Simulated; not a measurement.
# TbSbO3: from a guess to a relaxed structure

Where does this trial cell of TbSbO3 go when cell and atoms are let free?

Method: DFT PBE, scalar-relativistic, plane waves, PAW; 4f electrons in the core of a trivalent norm-conserving potential.

2 further runs of the same task are left out: 1 that didn't finish, 1 set aside as unsound or not needed.

### 1 The structure to begin with

It takes space group Pm-3m (No. 221, cubic). Conventional cell: a = 4.613 Å, b = 4.613 Å, c = 4.613 Å, α = 90.00°, β = 90.00°, γ = 90.00°. Tb (site symmetry m-3m) is surrounded by 12 O at 3.26 Å. Sb (site symmetry m-3m) is surrounded by 6 O at 2.31 Å. O (site symmetry 4/mmm) is surrounded by 2 Sb at 2.31 Å and 4 Tb at 3.26 Å.

Structure file:

```xyz
5
Lattice="4.6127 0.0000 0.0000 0.0000 4.6127 0.0000 0.0000 0.0000 4.6127" Properties=species:S:1:pos:R:3 pbc="T T T"
Tb    2.3063    2.3063    2.3063
Sb    0.0000    0.0000    0.0000
O     2.3063    0.0000    0.0000
O     0.0000    2.3063    0.0000
O     0.0000    0.0000    2.3063
```

Recipe of the guess: random cell by space group and Wyckoff sites (Pm-3m, No. 221). The dimensions are guesses.

### 2 A first look at the guess

input.yaml reads:

```yaml
crystal:
  lattice:
    - [4.61267193, 0.0, 0.0]
    - [0.0, 4.61267193, 0.0]
    - [0.0, 0.0, 4.61267193]
  atoms:
    - { symbol: Tb, position: [0.5, 0.5, 0.5] }
    - { symbol: Sb, position: [0.0, 0.0, 0.0] }
    - { symbol: O, position: [0.5, 0.0, 0.0] }
    - { symbol: O, position: [0.0, 0.5, 0.0] }
    - { symbol: O, position: [0.0, 0.0, 0.5] }
basis:
  ecutwfc: 690
kpoints:
  mp_grid: { grid: [4, 4, 4] }
hamiltonian:
  xc: pbe
  pseudopotentials:
    kind: paw
    paw: { Tb: "pseudopotentials/pbe/nc/lanthanide_3plus/Tb.nc.paw" }
scf:
  occupations: { method: gaussian, width: 0.1 }
  lower_state_search: "off"
output:
  forces: true
  stress: true
  eigenvalues: true
```

On the command line:

```bash
> dft run input.yaml --threads 1 --pin off --max-ram 2560MiB --backend cpu --events-out ev --progress --plain --runs-dir out
```

Standard output (excerpt; [...] marks lines left out):

```text
[...]
SCF converged after 10 iterations
Free energy (F): -9345.720953 eV
[...]
E sigma→0 (E₀):  -9345.716596 eV
Entropy (-TS):   -0.008713 eV (-1.743 meV/atom)
Fermi energy:    8.524810 eV
[...]
--- Forces (eV/Å), atoms counted from 1 ---
  atom   1  Tb    -0.00000000    -0.00000000     0.00000000
  atom   2  Sb    -0.00000000     0.00000000    -0.00000000
  atom   3  O      0.00000000    -0.00000000    -0.00000000
  atom   4  O      0.00000000     0.00000000    -0.00000000
  atom   5  O      0.00000000     0.00000000    -0.00000000
[...]
--- Stress (GPa, compression-positive) ---
      -17.670193       0.000000       0.000000
       -0.000000     -17.670193       0.000000
        0.000000       0.000000     -17.670193
  P = ⅓ Tr σ = -17.6702 GPa (-176.702 kbar)
--- Band table (eV; the first three rows and the last of 10) ---
  k-point 0: bands = ["-41.0949", "-21.4052", "-21.4052", "-21.3898", "-21.3898", "-21.3898", "-17.5279", "-17.5279", "-17.5279", "-10.3956", "-9.2000", "-9.2000", "1.7806", "2.1644", "2.1644", "2.1644", "5.4353", "5.4353", "5.4353", "5.4418", "5.4418", "5.4418", "7.9167", "8.1818", [...]
[...]
```

It took 9.8 s on 1 thread of AMD EPYC (Zen 3), shared host; peak memory 0.4 GiB.

From the probe: pressure -17.7 GPa, largest force 0.00 eV/Å, gap on this mesh none (metal). A cheap, loose relaxation comes first.

### 3 A loose first relaxation

input.yaml: that of step 2 with these lines changed.

```diff
@@ -27 +27,6 @@
   eigenvalues: true
+relax:
+  adjacent_minimum: "off"
+  f_tol: 0.04
+  max_steps: 70
+  cell: { stress_tol: 0.4 }
```

On the command line:

```bash
> dft run input.yaml --threads 1 --pin off --max-ram 2560MiB --backend cpu --events-out ev --progress --plain --runs-dir out
```

Standard output:

```text
Warning: RAYON_NUM_THREADS=1 ignored (pool sized by the plan → 1); use --threads N
Tb: read from a norm-conserving record beside PAW files; such a site has no one-centre terms, and under a hybrid no exact exchange with its core (scaled_semilocal), whatever hamiltonian.pseudopotentials.frozen_core_exchange says
Engine: dft, x86_64-unknown-linux-gnu
Pseudopotentials: kind: paw
Pseudopotential: Tb, nc, valence charge 11, recommended cutoff 680.284656 eV (normal), <dir>
Pseudopotential: Sb, paw, valence charge 15, recommended cutoff 420 eV (normal), Sb.paw
Pseudopotential: O, paw, valence charge 6, recommended cutoff 420 eV (normal), O.paw
Functional definition: PBE
  parameter kappa = 0.804
  parameter beta = 0.06672455060314922
  exchange = pbe_x(kappa = kappa, mu = beta*pi^2/3)
  correlation = pbe_c(beta = beta)
Crystal: 5 atoms, lattice volume = 98.143 Å³
Basis set: ecut = 690 eV, 3959 PW (Γ), exchange–correlation on 80×80×80 points (8 copies of the dense FFT grid, shifted against one another)
Bands: 27, of which v1, the nominal top of the filled ones, is band 22 counted from 1 (21 counted from 0)
Symmetry: 48 space group operations
Space group: Pm-3m (ITA 221), of the structure as read, at distance tolerance 4.6e-5 Å
k-points: 10 of 64
Non-local potential: Tb, projectors of the file, l = 0: 2, l = 1: 2, l = 2: 2, l = 3: 1
Non-local potential: Sb, projectors of the file, l = 0: 2, l = 1: 2, l = 2: 2, l = 3: 2
Non-local potential: O, projectors of the file, l = 0: 2, l = 1: 2, l = 2: 1
PAW form: soft (Blöchl's): semilocal exchange-correlation on the pseudo side does not see the compensation charge
PAW one-centre angular grid: Sb, 590 points (default); XC on 64 Gauss nodes
PAW one-centre angular grid: O, 110 points (default); XC on 64 Gauss nodes
Initial density: superposition of atomic densities (chi_scale 0.1, normalization cell, long waves kept (reshape's long-wave potential 0.07 eV rms))
Initial wavefunctions: pseudopotential atomic-orbital guess
Functional: x = pbe(κ = 0.804, μ = 0.2195149727645171), c = pbe(β = 0.06672455060314922)
SCF iter   1: F=—  HF=-9350.265907 eV  |F-HF|=—  |Δ(HF+E_count)|=         —  Δρ=8.17e-2  dr2=1.36e1  ethr=3.10e-3  ⟨swp⟩=6.4  Hψ=1348  notcnv=0
preconditioner: auto → Resta (q_TF=auto, 2.387 Å⁻¹)  ε∞=3.4  [insulator: Δε(μ)=0.974 eV  Ē_g=13.557 eV  σ=0.100 eV  W_gap=0.68  n_scr=26 (ndim 8)  ℏωp=21.2 eV  f_vac=0.000  D(μ)=0.50/eV (n_scr^D=0)  ε∞_Penn≈3.4]
SCF iter   2: F=—  HF=-9346.582736 eV  |F-HF|=—  |Δ(HF+E_count)|=    3.68e0  Δρ=3.18e-2  dr2=2.87e0  ethr=3.10e-3  ⟨swp⟩=3.0  Hψ=704  notcnv=0  defer=9
preconditioner: auto → Kerker (q_TF=auto, 2.387 Å⁻¹)  [metal: Δε(μ)=0.065 eV  Ē_g=9.543 eV  σ=0.100 eV  W_gap=0.36  n_scr=26 (ndim 8)  ℏωp=19.1 eV  f_vac=0.000  D(μ)=1.19/eV (n_scr^D=6)]
SCF iter   3: F=—  HF=-9345.733647 eV  |F-HF|=—  |Δ(HF+E_count)|=   8.49e-1  Δρ=1.37e-2  dr2=1.21e-1  ethr=3.10e-3  ⟨swp⟩=4.0  Hψ=638  notcnv=0  defer=9
SCF iter   4: F=—  HF=-9345.736393 eV  |F-HF|=—  |Δ(HF+E_count)|=   2.75e-3  Δρ=6.95e-3  dr2=1.20e-1  ethr=2.75e-4  ⟨swp⟩=3.5  Hψ=479  notcnv=0  defer=5
SCF iter   5: F=—  HF=-9345.721332 eV  |F-HF|=—  |Δ(HF+E_count)|=   1.51e-2  Δρ=2.14e-3  dr2=6.63e-3  ethr=2.72e-4  ⟨swp⟩=3.2  Hψ=450  notcnv=0  defer=5
SCF iter   6: F=—  HF=-9345.720868 eV  |F-HF|=—  |Δ(HF+E_count)|=   4.65e-4  Δρ=7.14e-4  dr2=8.53e-4  ethr=1.51e-5  ⟨swp⟩=2.3  Hψ=352  notcnv=0  defer=5
SCF iter   7: F=—  HF=-9345.720723 eV  |F-HF|=—  |Δ(HF+E_count)|=   1.45e-4  Δρ=1.60e-4  dr2=2.76e-5  ethr=1.94e-6  ⟨swp⟩=2.8  Hψ=457  notcnv=0  defer=5
SCF iter   8: F=—  HF=-9345.720953 eV  |F-HF|=—  |Δ(HF+E_count)|=   2.31e-4  Δρ=4.69e-5  dr2=5.13e-6  ethr=6.28e-8  ⟨swp⟩=2.9  Hψ=462  notcnv=0  defer=5
SCF iter   9: F=—  HF=-9345.720953 eV  |F-HF|=—  |Δ(HF+E_count)|=   8.69e-7  Δρ=1.19e-5  dr2=3.00e-7  ethr=1.16e-8  ⟨swp⟩=2.3  Hψ=366  notcnv=0  defer=5
SCF iter  10: F=-9345.720953 eV  HF=-9345.720953 eV  |F-HF|=7.00e-9  |Δ(HF+E_count)|=   4.81e-8  Δρ=2.94e-6  dr2=1.29e-8  ethr=2.27e-10  ⟨swp⟩=9.8  Hψ=1331  notcnv=0
SCF 1 converged in 10 iterations: F = -9345.720953 eV  dr2 = 1.29e-8
relax step   1: F+E_penalty+E_count = -9345.72095251 eV  Δ(F+E_penalty+E_count) = +0.000e0 eV  max|allowed force component| = 1.776e-29 eV/Å  Δτ_max = 0.0000 Å  P = -17.670 GPa  Ω = 98.143 Å³  (10 SCF iters, dr2 threshold 1.00e-7 eV, accepted)
Crystal: 5 atoms, lattice volume = 84.478 Å³
Basis set: ecut = 690 eV, 3431 PW (Γ), exchange–correlation on 80×80×80 points (8 copies of the dense FFT grid, shifted against one another)
Initial density: handed on by an earlier stage of this run
Initial wavefunctions: those handed on with the density
iter 1 solved again at ethr=3.70e-4 eV; its pass at ethr=3.10e-3 eV (dr2=1.63e-1 eV) is discarded
SCF iter   1: F=—  HF=-9346.941805 eV  |F-HF|=—  |Δ(HF+E_count)|=         —  Δρ=1.22e-2  dr2=1.64e-1  ethr=3.70e-4  ⟨swp⟩=1.1  Hψ=1581  notcnv=0
preconditioner: auto → Resta (q_TF=auto, 2.447 Å⁻¹)  ε∞=5.8  [insulator: Δε(μ)=0.171 eV  Ē_g=9.430 eV  σ=0.100 eV  W_gap=0.62  n_scr=18 (ndim 8)  ℏωp=20.6 eV  f_vac=0.000  D(μ)=1.18/eV (n_scr^D=6)  ε∞_Penn≈5.8]
SCF iter   2: F=—  HF=-9346.908957 eV  |F-HF|=—  |Δ(HF+E_count)|=   3.28e-2  Δρ=5.12e-3  dr2=2.32e-2  ethr=3.70e-4  ⟨swp⟩=2.2  Hψ=405  notcnv=0
SCF iter   3: F=—  HF=-9346.904464 eV  |F-HF|=—  |Δ(HF+E_count)|=   4.49e-3  Δρ=2.35e-3  dr2=8.71e-3  ethr=5.28e-5  ⟨swp⟩=2.2  Hψ=377  notcnv=0
SCF iter   4: F=—  HF=-9346.902395 eV  |F-HF|=—  |Δ(HF+E_count)|=   2.07e-3  Δρ=4.64e-4  dr2=2.97e-4  ethr=1.98e-5  ⟨swp⟩=2.7  Hψ=450  notcnv=0
SCF iter   5: F=—  HF=-9346.902362 eV  |F-HF|=—  |Δ(HF+E_count)|=   3.33e-5  Δρ=1.34e-4  dr2=1.72e-5  ethr=6.76e-7  ⟨swp⟩=3.4  Hψ=519  notcnv=0
SCF iter   6: F=—  HF=-9346.902378 eV  |F-HF|=—  |Δ(HF+E_count)|=   1.57e-5  Δρ=2.07e-5  dr2=6.91e-7  ethr=3.91e-8  ⟨swp⟩=2.1  Hψ=444  notcnv=0
SCF iter   7: F=-9346.902378 eV  HF=-9346.902378 eV  |F-HF|=3.98e-9  |Δ(HF+E_count)|=   3.15e-7  Δρ=7.25e-6  dr2=6.16e-8  ethr=1.14e-9  ⟨swp⟩=7.4  Hψ=1295  notcnv=0
SCF 2 converged in 7 iterations: F = -9346.902378 eV  dr2 = 6.16e-8
relax step   2: F+E_penalty+E_count = -9346.90237816 eV  Δ(F+E_penalty+E_count) = -1.181e0 eV  max|allowed force component| = 6.295e-29 eV/Å  Δτ_max = 0.0000 Å  P = -8.515 GPa  Ω = 84.478 Å³  energy of the carried Pulay correction = +3.236e-4 eV  (7 SCF iters, dr2 threshold 5.00e-7 eV, accepted)
Crystal: 5 atoms, lattice volume = 74.829 Å³
Basis set: ecut = 690 eV, 3071 PW (Γ), exchange–correlation on 80×80×80 points (8 copies of the dense FFT grid, shifted against one another)
iter 1 solved again at ethr=1.40e-4 eV; its pass at ethr=3.10e-3 eV (dr2=6.14e-2 eV) is discarded
SCF iter   1: F=—  HF=-9347.091512 eV  |F-HF|=—  |Δ(HF+E_count)|=         —  Δρ=1.01e-2  dr2=6.21e-2  ethr=1.40e-4  ⟨swp⟩=1.8  Hψ=1583  notcnv=0
preconditioner: auto → Resta (q_TF=auto, 2.497 Å⁻¹)  ε∞=5.7  [insulator: Δε(μ)=0.190 eV  Ē_g=10.149 eV  σ=0.100 eV  W_gap=0.50  n_scr=18 (ndim 8)  ℏωp=21.9 eV  f_vac=0.000  D(μ)=3.25/eV (n_scr^D=26)  ε∞_Penn≈5.7]
SCF iter   2: F=—  HF=-9347.079069 eV  |F-HF|=—  |Δ(HF+E_count)|=   1.24e-2  Δρ=4.14e-3  dr2=1.29e-2  ethr=1.40e-4  ⟨swp⟩=2.2  Hψ=379  notcnv=0
preconditioner: auto → Kerker (q_TF=auto, 2.497 Å⁻¹)  [metal: Δε(μ)=0.186 eV  Ē_g=10.139 eV  σ=0.100 eV  W_gap=0.50  n_scr=18 (ndim 8)  ℏωp=21.9 eV  f_vac=0.000  D(μ)=3.25/eV (n_scr^D=26)]
SCF iter   3: F=—  HF=-9347.077543 eV  |F-HF|=—  |Δ(HF+E_count)|=   1.53e-3  Δρ=1.30e-3  dr2=1.26e-3  ethr=2.94e-5  ⟨swp⟩=2.6  Hψ=491  notcnv=0
SCF iter   4: F=—  HF=-9347.077709 eV  |F-HF|=—  |Δ(HF+E_count)|=   1.66e-4  Δρ=3.58e-4  dr2=9.18e-5  ethr=2.87e-6  ⟨swp⟩=2.8  Hψ=507  notcnv=0
SCF iter   5: F=—  HF=-9347.077694 eV  |F-HF|=—  |Δ(HF+E_count)|=   1.43e-5  Δρ=3.74e-5  dr2=1.04e-6  ethr=2.09e-7  ⟨swp⟩=2.1  Hψ=425  notcnv=0
SCF iter   6: F=-9347.077695 eV  HF=-9347.077695 eV  |F-HF|=2.87e-9  |Δ(HF+E_count)|=   3.81e-7  Δρ=7.68e-6  dr2=3.07e-8  ethr=1.14e-9  ⟨swp⟩=7.6  Hψ=1344  notcnv=0
SCF 3 converged in 6 iterations: F = -9347.077695 eV  dr2 = 3.07e-8
relax step   3: F+E_penalty+E_count = -9347.07769483 eV  Δ(F+E_penalty+E_count) = -1.753e-1 eV  max|allowed force component| = 2.177e-29 eV/Å  Δτ_max = 0.0000 Å  P = +3.652 GPa  Ω = 74.829 Å³  energy of the carried Pulay correction = +5.830e-4 eV  (6 SCF iters, dr2 threshold 5.00e-7 eV, accepted)
Crystal: 5 atoms, lattice volume = 77.485 Å³
Basis set: ecut = 690 eV, 3191 PW (Γ), exchange–correlation on 80×80×80 points (8 copies of the dense FFT grid, shifted against one another)
iter 1 solved again at ethr=1.98e-5 eV; its pass at ethr=3.10e-3 eV (dr2=8.71e-3 eV) is discarded
SCF iter   1: F=—  HF=-9347.106531 eV  |F-HF|=—  |Δ(HF+E_count)|=         —  Δρ=3.33e-3  dr2=8.95e-3  ethr=1.98e-5  ⟨swp⟩=1.8  Hψ=1615  notcnv=0
preconditioner: auto → Resta (q_TF=auto, 2.483 Å⁻¹)  ε∞=5.7  [insulator: Δε(μ)=0.110 eV  Ē_g=9.926 eV  σ=0.100 eV  W_gap=0.56  n_scr=18 (ndim 8)  ℏωp=21.5 eV  f_vac=0.000  D(μ)=2.61/eV (n_scr^D=18)  ε∞_Penn≈5.7]
SCF iter   2: F=—  HF=-9347.104825 eV  |F-HF|=—  |Δ(HF+E_count)|=   1.71e-3  Δρ=1.51e-3  dr2=1.94e-3  ethr=1.98e-5  ⟨swp⟩=2.5  Hψ=378  notcnv=0
preconditioner: auto → Kerker (q_TF=auto, 2.483 Å⁻¹)  [metal: Δε(μ)=0.094 eV  Ē_g=9.914 eV  σ=0.100 eV  W_gap=0.49  n_scr=18 (ndim 8)  ℏωp=21.5 eV  f_vac=0.000  D(μ)=2.75/eV (n_scr^D=18)]
SCF iter   3: F=—  HF=-9347.104620 eV  |F-HF|=—  |Δ(HF+E_count)|=   2.05e-4  Δρ=4.22e-4  dr2=1.35e-4  ethr=4.41e-6  ⟨swp⟩=3.1  Hψ=469  notcnv=0
SCF iter   4: F=—  HF=-9347.104585 eV  |F-HF|=—  |Δ(HF+E_count)|=   3.57e-5  Δρ=1.53e-4  dr2=1.40e-5  ethr=3.06e-7  ⟨swp⟩=2.3  Hψ=389  notcnv=0
iter 5 did not close the SCF: its close was put off for the readings that it lacked (scf_convergence_deferred on its scf_iter line)
SCF iter   5: F=-9347.104592 eV  HF=-9347.104592 eV  |F-HF|=1.22e-7  |Δ(HF+E_count)|=   7.62e-6  Δρ=1.97e-5  dr2=3.86e-7  ethr=3.17e-8  ⟨swp⟩=2.4  Hψ=439  notcnv=0
SCF iter   6: F=-9347.104592 eV  HF=-9347.104592 eV  |F-HF|=9.40e-9  |Δ(HF+E_count)|=   9.37e-8  Δρ=6.85e-6  dr2=2.60e-8  ethr=8.78e-10  ⟨swp⟩=4.5  Hψ=1268  notcnv=0
SCF 4 converged in 6 iterations: F = -9347.104592 eV  dr2 = 2.60e-8
relax step   4: F+E_penalty+E_count = -9347.10459241 eV  Δ(F+E_penalty+E_count) = -2.690e-2 eV  max|allowed force component| = 4.754e-29 eV/Å  Δτ_max = 0.0000 Å  P = -0.302 GPa  Ω = 77.485 Å³  energy of the carried Pulay correction = +5.088e-4 eV  (6 SCF iters, dr2 threshold 5.00e-7 eV, accepted)
Initial wavefunctions: pseudopotential atomic-orbital guess (no wavefunctions were taken with the density)
iter 1 solved again at ethr=1.21e-7 eV; its pass at ethr=3.10e-3 eV (dr2=5.34e-5 eV) is discarded
SCF iter   1: F=—  HF=-9347.103841 eV  |F-HF|=—  |Δ(HF+E_count)|=         —  Δρ=1.16e-4  dr2=6.90e-7  ethr=1.21e-7  ⟨swp⟩=5.0  Hψ=2073  notcnv=0
preconditioner: auto → Kerker (q_TF=auto, 2.483 Å⁻¹)  [metal: Δε(μ)=0.085 eV  Ē_g=9.901 eV  σ=0.100 eV  W_gap=0.45  n_scr=18 (ndim 8)  ℏωp=21.5 eV  f_vac=0.000  D(μ)=2.82/eV (n_scr^D=26)]
SCF iter   2: F=—  HF=-9347.103780 eV  |F-HF|=—  |Δ(HF+E_count)|=   6.15e-5  Δρ=6.05e-5  dr2=1.97e-7  ethr=1.57e-9  ⟨swp⟩=2.7  Hψ=503  notcnv=0
SCF iter   3: F=—  HF=-9347.103782 eV  |F-HF|=—  |Δ(HF+E_count)|=   1.94e-6  Δρ=6.01e-6  dr2=5.21e-9  ethr=4.49e-10  ⟨swp⟩=2.8  Hψ=472  notcnv=0
iter 4 did not close the SCF: its close was put off for the readings that it lacked (scf_convergence_deferred on its scf_iter line)
SCF iter   4: F=-9347.103782 eV  HF=-9347.103782 eV  |F-HF|=1.46e-10  |Δ(HF+E_count)|=   1.66e-8  Δρ=8.68e-7  dr2=4.97e-10  ethr=1.18e-11  ⟨swp⟩=2.8  Hψ=418  notcnv=0
iter 5 did not close the SCF: its close was put off for the readings that it lacked (scf_convergence_deferred on its scf_iter line)
SCF iter   5: F=-9347.103782 eV  HF=-9347.103782 eV  |F-HF|=1.09e-11  |Δ(HF+E_count)|=  2.66e-10  Δρ=3.59e-7  dr2=7.38e-11  ethr=1.13e-12  ⟨swp⟩=2.1  Hψ=462  notcnv=0
SCF iter   6: F=-9347.103782 eV  HF=-9347.103782 eV  |F-HF|=3.64e-12  |Δ(HF+E_count)|=  2.18e-11  Δρ=9.58e-8  dr2=8.13e-12  ethr=1.00e-12  ⟨swp⟩=3.5  Hψ=891  notcnv=0
SCF 5 converged in 6 iterations: F = -9347.103782 eV  dr2 = 8.13e-12
relax step   5: F+E_penalty+E_count = -9347.10378170 eV  Δ(F+E_penalty+E_count) = +8.107e-4 eV  max|allowed force component| = 6.006e-29 eV/Å  Δτ_max = 0.0000 Å  P = -0.291 GPa  Ω = 77.485 Å³  stress off target by 2.91e-1 GPa  SCF on the basis re-selected at this cell (its energy is not comparable with the rows above)  (6 SCF iters)
basis re-selected at this cell: Δ(F+E_penalty+E_count) = +8.107e-4 eV, ΔP = +0.011 GPa vs the last step (what re-selecting the basis moved, of the pressure what is left beyond the Pulay correction that the steps carried, after the strain that the cell walked since its last selection, with what the two solves' SCF thresholds leave and, on support functions, any second-order correction that the steps lacked; it is no measure of the basis error at this ecutwfc). This SCF's stress stands 2.91e-1 GPa from its target on what of the cell is left free (relax.cell.stress_tol is 4.00e-1 GPa) and its largest allowed force component is 6.01e-29 eV/Å (relax.f_tol is 4.00e-2 eV/Å): within both
SCF converged after 6 iterations
Free energy (F): -9347.103782 eV
Harris-Foulkes:  -9347.103782 eV  (|F-HF|=3.64e-12)
Internal energy: -9347.089674 eV  (E = F + TS)
E sigma→0 (E₀):  -9347.096728 eV
Entropy (-TS):   -0.014107 eV (-2.821 meV/atom)
Fermi energy:    12.144473 eV
--- Per-component energies (eV) ---
  E_band       = -250.222345
  E_kinetic    = 1006.882703
  E_local      = -3139.098358  (includes V_loc(G=0)·N_el)
  E_nonlocal   = 539.488184
  E_hartree    = 1259.479706
  E_xc         = -653.178390
  E_vxc        = -576.009822  (∫ρ·V_xc dr)
  E_paw        = -5048.762065  (= ΣΔE_a)
  E_vpaw       = -600.445160  (= ΣTr[D̂ρ^β])
  E_aug_tail   = 0.000793  (compensation charges beyond the density's cutoff)
  E_ewald      = -3311.902249
  E_smearing   = -0.014107  (= −TS)
  E_closure    = 0.000000  (closes the sum)
  Σ components = -9347.103782   (vs F -9347.103782, Δ=0.00e0)
--- Forces (eV/Å), atoms counted from 1 ---
  atom   1  Tb     0.00000000    -0.00000000    -0.00000000
  atom   2  Sb    -0.00000000    -0.00000000     0.00000000
  atom   3  O      0.00000000    -0.00000000     0.00000000
  atom   4  O      0.00000000     0.00000000     0.00000000
  atom   5  O     -0.00000000     0.00000000    -0.00000000
  max |Σ_I F_I| component: 1.20e-28 eV/Å
--- Stress (GPa, compression-positive) ---
       -0.291149       0.000000       0.000000
        0.000000      -0.291149      -0.000000
        0.000000      -0.000000      -0.291149
  P = ⅓ Tr σ = -0.2911 GPa (-2.911 kbar)
--- Band table (eV; the first three rows and the last of 10) ---
  k-point 0: bands = ["-37.0598", "-18.1327", "-18.1327", "-18.0124", "-18.0124", "-18.0124", "-13.5579", "-13.5579", "-13.5579", "-8.9166", "-6.8272", "-6.8272", "3.8237", "3.8237", "3.8237", "6.4180", "7.7242", "7.7242", "7.7242", "7.8231", "7.8231", "7.8231", "11.4335", "11.4335", "11.6745", "12.8121", "12.8121"]
  k-point 1: bands = ["-37.0591", "-18.1326", "-18.1120", "-18.0143", "-18.0143", "-18.0124", "-13.6018", "-13.5542", "-13.5542", "-8.6770", "-7.1580", "-6.8161", "3.1914", "3.9045", "3.9045", "6.2210", "7.2797", "7.5036", "7.5036", "7.6755", "7.6755", "9.3000", "12.0014", "12.1895", "12.8865", "12.9006", "13.4206"]
  k-point 2: bands = ["-37.0583", "-18.1325", "-18.0910", "-18.0161", "-18.0161", "-18.0123", "-13.6445", "-13.5505", "-13.5505", "-8.2462", "-7.6812", "-6.8050", "2.8224", "3.9880", "3.9880", "5.8642", "6.9320", "7.3456", "7.3456", "7.4977", "7.4977", "11.3043", "12.6301", "12.8826", "12.9947", "14.0442", "14.0442"]
  k-point 9: bands = ["-37.0554", "-18.0685", "-18.0685", "-18.0197", "-18.0197", "-18.0197", "-13.5993", "-13.5993", "-13.5993", "-7.6397", "-7.6397", "-7.6397", "-0.8083", "5.9969", "5.9969", "5.9969", "7.5440", "7.5440", "8.6144", "8.6144", "8.6144", "11.7648", "11.7648", "11.7648", "13.8621", "13.8621", "14.2994"]
--- Relaxed structure (4 steps of the walk, 4 accepted, 1 SCFs on fresh bases) ---
  F+E_penalty+E_count = -9347.10378170 eV   max|allowed force component| = 6.006e-29 eV/Å   (the final SCF, on the basis selected at the relaxed cell)
  cell:  # Å, volume = 77.4850 Å³
    - [4.263235102427396, 2.3091097562392794e-33, 2.69630192214213e-33]
    - [3.593063052497437e-33, 4.263235102427396, -6.419766481290786e-35]
    - [3.209883240645393e-33, -6.419766481290786e-35, 4.263235102427396]
  atoms:
    - { symbol: Tb, position: [0.5000000000000001, 0.5000000000000001, 0.5000000000000001] }
    - { symbol: Sb, position: [2.1311438512649897e-36, -1.3482746817731373e-36, -5.654055116933189e-37] }
    - { symbol: O, position: [0.5000000000000001, -2.6095638999882883e-37, 1.9571729249540114e-37] }
    - { symbol: O, position: [4.414512263501984e-36, 0.5000000000000001, 1.9571729250800723e-37] }
    - { symbol: O, position: [3.979584946811853e-36, 1.7397092667381955e-37, 0.5000000000000001] }
```

It took 44 s on 1 thread of AMD EPYC (Zen 3), shared host; peak memory 0.42 GiB.

The steps of the relaxation:

```
step  E - E(step 1) (eV/cell)  largest force component (eV/Å)  pressure (GPa)  volume (Å³)
   1                   0.0000                          0.0000          -17.67        98.14
   2                  -1.1814                          0.0000           -8.51        84.48
   3                  -1.3567                          0.0000            3.65        74.83
   4                  -1.3836                          0.0000           -0.30        77.49
   5                  -1.3828                          0.0000           -0.29        77.49
```

Step 1 is the start. Step 5 repeats the geometry before it on a plane-wave basis chosen anew for that cell, so its energy need not be comparable with the rows above.

|  | before | after | change |
| --- | --- | --- | --- |
| a (Å) | 4.613 | 4.263 | -7.6 % |
| b (Å) | 4.613 | 4.263 | -7.6 % |
| c (Å) | 4.613 | 4.263 | -7.6 % |
| volume (Å³/atom) | 19.63 | 15.50 | -21.0 % |
| shortest distance (Å) | 2.306 | 2.132 | -7.6 % |
| space group (0.01 Å) | Pm-3m | Pm-3m | same |

The run keeps the 48 symmetry operations of the start, so it could not have lowered the symmetry.

(Continued in part 2 of 2.)
